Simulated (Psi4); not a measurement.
# C3H7Br (1-bromopropane) at TPSSh/def2-SVP

What is the vertical singlet–triplet gap of C3H7Br (1-bromopropane) at TPSSh/def2-SVP? 

Program for the calculation: Psi4 1.11.

**1. The structure to begin with**

The species is C3H7Br (11 atoms), typed as a singlet with charge 0. SMILES: `CCCBr`. Geometry: relaxed at PBE0-D4/def2-TZVP.

Bond lengths: C1–C2 1.517 Å, C2–C3 1.510 Å, C3–Br4 1.953 Å, C1–H5 1.092 Å, C1–H6 1.092 Å, C1–H7 1.093 Å, C2–H8 1.094 Å, C2–H9 1.098 Å, C3–H10 1.089 Å, C3–H11 1.088 Å. Some angles: C1–C2–C3 114.2°, C2–C3–Br4 112.5°, C1–C2–H8 110.4°, C1–C2–H9 109.7°, C3–C2–H8 109.3°, C3–C2–H9 106.4°, C2–C1–H5 111.0°, C2–C1–H6 110.9°, C2–C1–H7 111.1°, C2–C3–H10 112.1°.

**2. Energy and forces at TPSSh/def2-SVP**

calc.py reads:

```python
import psi4

psi4.set_memory('1600 MB')
psi4.set_num_threads(1)
psi4.set_output_file('psi4.out', False)

geom = psi4.geometry("""
0 1
C     -0.555400     1.176300     0.174600
C     -0.232700    -0.258200     0.548300
C      0.751200    -0.933400    -0.376500
Br     0.042600    -1.165200    -2.181600
H     -1.020500     1.228900    -0.811600
H     -1.242800     1.621500     0.896400
H      0.349400     1.789900     0.151000
H     -1.148000    -0.854800     0.598800
H      0.212600    -0.288200     1.551000
H      1.664500    -0.352300    -0.499500
H      1.004600    -1.937400    -0.042700
symmetry c1
""")

psi4.set_options({
    'puream': True,
    'e_convergence': 1e-09,
    'd_convergence': 1e-08,
    'scf_type': 'pk',
    'dft_radial_points': 99,
    'dft_spherical_points': 590,
})

e_tot, wfn = psi4.gradient('tpssh/def2-SVP', molecule=geom, return_wfn=True)
psi4.oeprop(wfn, 'DIPOLE', 'QUADRUPOLE', 'MAYER_INDICES')
print('gradient / Eh bohr^-1')
print(e_tot.np.round(6))
print(f'energy = {wfn.energy():.10f} Eh')
```

Launch:

```
python calc.py
```

psi4.out:

```text
Psi4 1.11 release

gradient() will perform analytic gradient computation.

   => Loading Basis Set <=

    Name: DEF2-SVP
    Role: ORBITAL
    Keyword: BASIS

         ---------------------------------------------------------
                                   SCF
                              RKS Reference
                        1 Threads,   1525 MiB Core
         ---------------------------------------------------------

  ==> Geometry <==

    Molecular point group: c1
    Full point group: C1

    Geometry (in Angstrom), charge = 0, multiplicity = 1:

       Center              X                  Y                   Z               Mass
    ------------   -----------------  -----------------  -----------------  -----------------
         C           -0.577843561926     1.921728196070     1.536815137375    12.000000000000
         C           -0.255143561926     0.487228196070     1.910515137375    12.000000000000
         C            0.728756438074    -0.187971803930     0.985715137375    12.000000000000
[... 7 lines of this table left out ...]
         H            0.982156438074    -1.191971803930     1.319515137375     1.007825032230

  Running in c1 symmetry.

[... 127 lines left out ...]
                        Total Energy        Delta E     RMS |[F,P]|
[... 3 lines left out ...]
   @RKS iter   2: -2691.50004964066966    1.48883e-01   1.40445e-02 ADIIS/DIIS
[... 2 lines left out ...]
   @RKS iter   5: -2692.22987622074061   -1.46623e-03   2.24119e-04 ADIIS/DIIS
[... 2 lines left out ...]
   @RKS iter   8: -2692.23020294565413   -5.11068e-07   1.54293e-06 DIIS
[... 2 lines left out ...]
   @RKS iter  11: -2692.23020296188542   -6.36646e-11   1.46633e-08 DIIS
[... 28 lines left out ...]
    Final Occupation by Irrep:
[... 10 lines left out ...]
    One-Electron Energy =               -4228.7153745016767061
[... 2 lines left out ...]
    Empirical Dispersion Energy =           0.0000000000000000
[... 16 lines left out ...]
 Dipole X            :          0.6906550           -0.4860635            0.2045916
[... 96 lines left out ...]
    Weights Tolerance      =       1.00E-15
[... 24 lines left out ...]
 Dipole Z            :        -16.8072620           17.5720119            0.7647499
[... 15 lines left out ...]
                 1                   2                   3                   4                   5

    1     0.00000000000000     1.09051797425538    -0.01666648067304     0.00125623588426     0.96924692860072
    2     1.09051797425538     0.00000000000000     1.06120130164180    -0.01454223538486     0.00548811846528
    3    -0.01666648067304     1.06120130164180     0.00000000000000     1.00077295117947    -0.00223881854989
[... 7 lines of this table left out ...]
   11     0.00839274406249     0.00437654711628     0.95399996301273     0.00353099594262     0.00033521450668

                 6                   7                   8                   9                  10

    1     0.96990503609707     0.97140136906078    -0.00106959675002     0.00128318830832    -0.00013894745359
    2     0.01038221171074     0.00416274612759     0.94859530812810     0.93423278320610     0.00361126630242
    3     0.00581537387905     0.00092938177409     0.00356814019099     0.01147876472862     0.95050088028443
[... 7 lines of this table left out ...]
   11     0.00304504602006     0.00047017540622    -0.00130718063058    -0.00104634302368    -0.00401308739562

                11

    1     0.00839274406249
    2     0.00437654711628
    3     0.95399996301273
    4     0.00353099594262
    5     0.00033521450668
    6     0.00304504602006
    7     0.00047017540622
    8    -0.00130718063058
    9    -0.00104634302368
   10    -0.00401308739562
   11     0.00000000000000

  Atomic Valences:

 #  #
 Irrep: 1
      1:    3.994128451392354
      2:    4.048026021568823
      3:    3.969361457468254
      4:    1.057093963195619
      5:    1.003400595418062
      6:    0.982477763891771
      7:    0.985618037065272
      8:    0.980185524052694
      9:    0.974344500512462
     10:    0.969185370775246
     11:    0.967784075017219
```

The script printed:

```text
gradient / Eh bohr^-1
[[ 4.280e-04 -3.220e-04 -8.600e-04]
 [-5.000e-05 -1.448e-03 -1.370e-04]
 [ 5.280e-04  6.050e-04  1.410e-04]
 [ 1.921e-03  1.115e-03  6.339e-03]
 [ 2.645e-03 -2.010e-04  5.674e-03]
 [ 3.932e-03 -2.616e-03 -4.081e-03]
 [-4.942e-03 -3.562e-03  5.500e-05]
 [ 4.977e-03  3.377e-03 -4.770e-04]
 [-2.257e-03  2.710e-04 -5.236e-03]
 [-5.447e-03 -2.959e-03  5.350e-04]
 [-1.739e-03  5.747e-03 -1.935e-03]]
energy = -2692.2302029619 Eh
```

Wall time 71 s (1 thread of Intel Xeon Platinum 8488C (Sapphire Rapids), shared host); peak memory 0.61 GiB.

**3. The triplet: a single-point energy at UTPSSh/def2-SVP**

c3h7br.json reads:

```json
{
  "schema_name": "qcschema_input",
  "schema_version": 1,
  "molecule": {
    "schema_name": "qcschema_molecule",
    "schema_version": 2,
    "symbols": ["C", "C", "C", "Br", "H", "H", "H", "H", "H", "H", "H"],
    "geometry": [-1.04955389, 2.22288484, 0.32994618, -0.43973927, -0.48792729, 1.03613683, 1.41956226, -1.76387036, -0.71148189, 0.08050233, -2.20190888, -4.12262651, -1.92846551, 2.32228443, -1.53370172, -2.34855163, 3.06419091, 1.6939505, 0.66027031, 3.38242079, 0.28534864, -2.16940559, -1.61533789, 1.131568, 0.40175577, -0.54461907, 2.93096522, 3.14544913, -0.66575051, -0.9439182, 1.89841886, -3.66115539, -0.08069131],
    "molecular_charge": 0,
    "molecular_multiplicity": 3,
    "fix_symmetry": "c1",
    "fix_com": true,
    "fix_orientation": true
  },
  "driver": "energy",
  "model": {
    "method": "tpssh",
    "basis": "def2-SVP"
  },
  "keywords": {
    "reference": "uks",
    "puream": true,
    "e_convergence": 1e-09,
    "d_convergence": 1e-08,
    "scf_type": "pk",
    "dft_radial_points": 99,
    "dft_spherical_points": 590,
    "maxiter": 200,
    "scf_properties": ["DIPOLE", "LOWDIN_CHARGES", "MULLIKEN_CHARGES"]
  }
}
```

Launch:

```
psi4 --qcschema c3h7br.json -n 1 --memory 1600MB
```

stdout, cut to the lines that bear on the results:

```text
[...]
  Running in c1 symmetry.
[...]
  Nuclear repulsion =  245.542620496683469
[...]
   @UKS iter   4: -2692.01201730644107   -1.46228e-01   5.36182e-04 ADIIS/DIIS
[...]
   @UKS iter  20: -2692.01405034163872    4.54747e-13   1.19635e-08 DIIS
[...]
   @S^2 Expected:                2.000000000E+00
[...]
 Multipole Moments:
 ------------------------------------------------------------------------------------
     Multipole            Electronic (a.u.)      Nuclear  (a.u.)        Total (a.u.)
 ------------------------------------------------------------------------------------
 L = 1.  Multiply by 2.5417464519 to convert [e a0] to [Debye]
 Dipole X            :         -2.0110581            2.0586675            0.0476094
 Dipole Y            :         74.9862696          -74.9582544            0.0280153
 Dipole Z            :        137.0296517         -136.8808000            0.1488517
 Magnitude           :                                                    0.1587713
[...]
  Mulliken Charges: (a.u.)
   Center  Symbol    Alpha    Beta     Spin     Total
       1     C     3.02674  3.01080  0.01594 -0.03755
       2     C     3.00160  3.02329 -0.02169 -0.02489
       3     C     3.40537  2.80790  0.59747 -0.21326
[... 7 lines of this table left out ...]
      11     H     0.50543  0.45199  0.05343  0.04258
   Total alpha = 31.00000, Total beta = 29.00000, Total charge = -0.00000
  Lowdin Charges: (a.u.)
   Center  Symbol    Alpha    Beta     Spin     Total
       1     C     3.03343  3.02059  0.01284 -0.05402
[...]
```

The result, in JSON:

```text
{
 "driver": "energy",
 "model": {
  "method": "tpssh",
  "basis": "def2-SVP"
 },
 "success": true,
 "return_result": -2692.0140503416424,
 "properties": {
  "calcinfo_nbasis": 109,
  "calcinfo_nmo": 109,
  "calcinfo_nalpha": 31,
  "calcinfo_nbeta": 29,
  "calcinfo_natom": 11,
  "nuclear_repulsion_energy": 245.54262049668347,
  "return_energy": -2692.0140503416424,
  "scf_one_electron_energy": -4227.439559200964,
  "scf_two_electron_energy": 1389.3071194742654,
  "scf_xc_energy": -99.4242311116271,
  "scf_dipole_moment": [0.047609371074360585, 0.028015255277807682, 0.1488517204491302],
  "scf_total_energy": -2692.0140503416424,
  "scf_iterations": 21
 }
}
```

Wall time 2.5 min (1 thread of Intel Xeon Platinum 8488C (Sapphire Rapids), shared host); peak memory 0.61 GiB.

**4. Outcome**

At TPSSh/def2-SVP:

```
                                        quantity           value
                           singlet: total energy  -2692.23020 Eh
                          singlet: dipole moment          2.05 D
                            singlet: HOMO energy        -6.97 eV
                            singlet: LUMO energy        -0.01 eV
                          singlet: HOMO–LUMO gap         6.97 eV
               singlet: largest force on an atom      0.345 eV/Å
                           triplet: total energy  -2692.01405 Eh
                          triplet: dipole moment          0.40 D
     triplet: HOMO energy (highest over α and β)        -1.48 eV
                                   triplet: ⟨S²⟩           2.004
vertical energy of the triplet above the singlet        5.882 eV
```

In words: At this shape the triplet lies 5.88 eV (136 kcal/mol) above the singlet. The largest force (singlet) is 0.35 eV/Å: the shape isn't a stationary point for this species at this level. Mulliken charges (triplet) run from -0.21 on C3 to +0.08 on Br4.
